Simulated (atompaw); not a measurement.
**A PAW (atompaw) potential for aluminium, from input to tests**

Aim: build the potential from the settings below, then test how well it stands in for the atom: scattering, ghost states and the plane-wave cutoff that it needs.

Program: atompaw 4.2.0.5. Reference atom: PBE, scalar-relativistic, spherical and spin-unpolarised. All values are calculated.

## Step 1: The design

Typed settings, in words:

```
element                 : aluminium (Al, Z = 13)
type                    : PAW
frozen core             : [Ne]
valence charge          : 3
reference configuration : 3s2 3p1
partial waves           : 3s (bound): rc 2.55 bohr; 3s channel at 1.9 Ry: rc 1.70 bohr; 3p (bound): rc 2.55 bohr; 3p channel at 0.25 Ry: rc 2.55 bohr
local potential         : troulliermartins scheme with l = 2 at 0 Ry, radius 1.75 bohr
core correction         : smooth core density matched at 2.20 bohr
augmentation charge     : sinc compensation charge, radius 2.00 bohr; PAW radius 2.55 bohr; waves and projectors: custom rrkj gramschmidtortho
```

The outer shells as boxes (Hund's rule for the drawing; the calculation is spin-unpolarised):

```
[Ne] core
3s [↑↓]
3p [↑ ][  ][  ]
```

## Step 2: Generating the potential

The input, Al.input:

```
Al 13
GGA-PBE scalarrelativistic loggrid 1500 logderivrange -3 5 201
3 3 0 0 0 0
3 1 1
0 0 0
c
c
v
c
v
1
2.55 2.00 1.75 2.20
y
1.9
n
y
0.25
n
custom rrkj gramschmidtortho sinc
2 0 troulliermartins
2.55
1.70
2.55
2.55
PWSCFOUT
UPFDX 0.0125d0 UPFXMIN -7.d0 UPFZMESH 13.d0
END
```

On the command line:

```
$ atompaw < Al.input > Al.log
```

Output in the file Al (summary file):

```text
 Completed calculations for Al (AE)

 Exchange-correlation type: GGA, Perdew-Burke-Ernzerhof

 Radial integration grid is logarithmic 
 r0 =   6.0512684E-04 h =   7.8666489E-03   n =      1500 rmax =   8.0000000E+01

 Scalar relativistic calculation

 AEatom converged in  31 iterations
   nz     =  13.00
   delta  =       5.440530952873E-17

 All Electron Orbital energies:         
  n  l      occupancy      energy
  1  0      2.0000000E+00 -1.1106708E+02
  2  0      2.0000000E+00 -7.9499927E+00
  3  0      2.0000000E+00 -5.6982842E-01
  2  1      6.0000000E+00 -5.1186704E+00
  3  1      1.0000000E+00 -1.9933563E-01

 Total energy
   Total                    :     -485.36937290474447

 ---
 Completed calculations for Al (SC)

 Exchange-correlation type: GGA, Perdew-Burke-Ernzerhof

 Radial integration grid is logarithmic 
 r0 =   6.0512684E-04 h =   7.8666489E-03   n =      1500 rmax =   8.0000000E+01

 Scalar relativistic calculation

 SCatom converged in   1 iterations
   nz     =  13.00
   delta  =       1.586559051210E-17

 Valence Electron Orbital energies:         
  n  l      occupancy      energy
   3  0      2.0000000E+00 -5.6982842E-01
   3  1      1.0000000E+00 -1.9933563E-01

 Total energy
   Total                    :     -485.36937290458991
   Valence                  :      -39.22637731770865

 PAW parameters: 
       lmax =            1
         rc =    2.5502840337800681     
        irc =         1062
   rc_shape =    2.0140389085132249     
    rc_vloc =    1.7618529891106398     
    rc_core =    2.2134867000190201     
   Vloc: Norm-conserving Troullier-Martins with l= 2;e=   0.0000E+00
   Projector type: RRKJ pseudization + Gram-Schmidt ortho.
   Sinc^2 compensation charge shape zeroed at   2.0140E+00

 Number of basis functions     4
 No.   n  nodes  l      Energy         Cp coeff         Occ
  1    3    2    0   -0.5698284E+00  0.1000000E+01  0.2000000E+01
  2  999    3    0    0.1900000E+01  0.5471114E-01  0.0000000E+00
  3    3    1    1   -0.1993356E+00  0.1000000E+01  0.1000000E+01
  4  999    2    1    0.2500000E+00  0.4781978E-02  0.0000000E+00

 Eigenvalues of overlap operator (in the basis of projectors):
    1        2.02356601E-01
    2        3.20544352E-01
    3        1.03727785E+01
    4        1.21646331E+01

 Orbital leakage outside PAW augmentation regions
   orb  is_core?  %out_of_sphere
   1 0    T           0.00
   2 0    T           0.00
   3 0    F          43.63
   2 1    T           0.02
   3 1    F          68.91

 Summary of PAW energies
   Total valence energy     :    -39.22636026525775
   Smooth energy            :      2.29006509270054
   One center               :    -41.51642535795830
   Smooth kinetic           :      1.40260195161417
   Vloc energy              :     -1.08838115685196
   Smooth exch-corr         :     -1.60586908756037
   One-center xc            :    -35.25608037229114

  Detected negative values for pseudo core + nhat
    which may cause trouble 
  Please try reducing rc_core and or adjusting compensation charge shape
```

Run time: 2.2 s. Hardware: 1 thread of AMD EPYC 7R43, shared host.

All-electron and pseudo partial waves u(r) = r·R(r), from the program's wave files:

```tsv
r (bohr)	3p AE	3p PS	3s AE	3s PS
0.098	-0.0711	0.0029	0.1219	0.0606
0.196	-0.1600	0.0116	-0.0721	0.1206
0.294	-0.2070	0.0259	-0.2291	0.1796
0.392	-0.2117	0.0452	-0.2929	0.2368
0.490	-0.1854	0.0691	-0.2790	0.2919
0.588	-0.1396	0.0970	-0.2143	0.3444
0.687	-0.0824	0.1283	-0.1206	0.3944
0.785	-0.0208	0.1618	-0.0159	0.4405
0.883	0.0418	0.1968	0.0904	0.4829
0.981	0.1030	0.2326	0.1917	0.5214
1.079	0.1613	0.2683	0.2844	0.5559
1.177	0.2157	0.3034	0.3667	0.5862
1.275	0.2658	0.3371	0.4379	0.6124
1.373	0.3115	0.3690	0.4982	0.6345
1.471	0.3527	0.3986	0.5480	0.6524
1.569	0.3897	0.4258	0.5885	0.6665
1.667	0.4228	0.4503	0.6204	0.6768
1.765	0.4517	0.4720	0.6443	0.6835
1.863	0.4767	0.4911	0.6608	0.6868
1.962	0.4981	0.5076	0.6708	0.6869
2.060	0.5156	0.5214	0.6748	0.6840
2.158	0.5298	0.5329	0.6738	0.6784
2.256	0.5407	0.5422	0.6683	0.6702
2.354	0.5488	0.5493	0.6591	0.6597
2.452	0.5543	0.5543	0.6468	0.6469
2.550	0.5573	0.5573	0.6319	0.6319
```

## Step 3: Logarithmic derivatives

Taken from the files of the generation run. The phase is arctan(r·u′/u) with u = r·R, unwrapped, with energies in Ry. A pole is an energy at which the radial function vanishes at the test radius. The pseudo phase is shifted by a multiple of π to meet the all-electron one at the reference energy. Levels narrower than the energy grid can be missing from the poles. The last column is the largest difference on the grid between −1 and +1 Ry.

```tsv
channel	radius (bohr)	reference (Ry)	poles AE	poles PS	window around the reference with phases within 0.05 rad (Ry)	largest difference near zero (rad)
s	2.55	-0.57	0.84	0.84, 3.81	below 3.1	0.001
p	2.55	-0.20	1.64	1.64	below 3.4	0.000
```

Phases (rad) along the scan:

```tsv
E (Ry)	s AE	s PS	p AE	p PS
-3.00	1.290	1.288	1.319	1.318
-2.52	1.246	1.245	1.289	1.288
-2.04	1.175	1.174	1.247	1.246
-1.56	1.037	1.035	1.181	1.180
-1.08	0.660	0.658	1.060	1.060
-0.60	-0.506	-0.506	0.771	0.771
-0.12	-1.238	-1.239	-0.121	-0.121
0.36	-1.463	-1.464	-1.064	-1.064
0.84	-1.571	-1.572	-1.377	-1.377
1.32	-1.644	-1.644	-1.512	-1.512
1.80	-1.707	-1.707	-1.595	-1.596
2.28	-1.777	-1.778	-1.660	-1.664
2.76	-1.873	-1.882	-1.724	-1.735
3.24	-2.042	-2.159	-1.805	-1.834
3.72	-2.453	-4.514	-1.932	-2.035
4.20	-3.461	-5.159	-2.209	-2.771
4.68	-4.150	-6.019	-3.038	-4.097
```

## Step 4: Cutoff and ghost test in a Bessel basis

This step uses the generator's waves and projectors in a separate script. Basis: spherical Bessel functions vanishing at 20 bohr, q² up to the cutoff; potential fixed at the reference.

All-electron valence levels (Ry): 3s -0.5698, 3p -0.1993. The lowest levels of each channel (Ry) by cutoff; the last column sums, over occupied levels, occupation times the distance from the level at 400 Ry. A positive value at high cutoff is not a bound level.

```tsv
cutoff (Ry)	s #1	p #1	d #1	f #1	Σ f·Δε (mRy)
6	-0.5697	-0.1981	0.0455	0.1021	1.6
8	-0.5698	-0.1989	0.0454	0.1021	0.6
10	-0.5698	-0.1992	0.0454	0.1021	0.2
12	-0.5698	-0.1993	0.0453	0.1021	0.1
400	-0.5698	-0.1993	0.0452	0.1021	0.0
```

The sum stays within 10 mRy from 6 Ry or less and within 1 mRy from 8 Ry. The sum leaves out empty levels, which can need more. Ghost test: no level below the all-electron spectrum of its channel (s, p, d, f tested).

## Step 5: Outcome

| quantity | value |
| --- | --- |
| cutoffs for 10 and 1 mRy, occupied levels | 6 Ry or less and 8 Ry |
| bound ghosts | none found |
| largest phase difference near zero energy, channels read | 0.001 rad |
| lowest eigenvalue of the overlap (Bessel basis) | 0.596 (s) |
| share of valence orbitals outside the PAW sphere | 3s 44 %, 3p 69 % |
| UPF file | not written |

By its cutoff, 6 Ry or less for the looser tolerance, it is soft on the atom. The slowest occupied level is 3p: taken alone it needs 8 Ry to come within 1 mRy, against 6 Ry or less for 3s. The Bessel-basis test finds no level below the valence levels. Near zero energy the phases of the channels with partial waves agree within 0.001 rad. The pseudo core plus compensation charge is negative at some radii, so no UPF file was written. These are tests on the free atom; a crystal test is still owed.
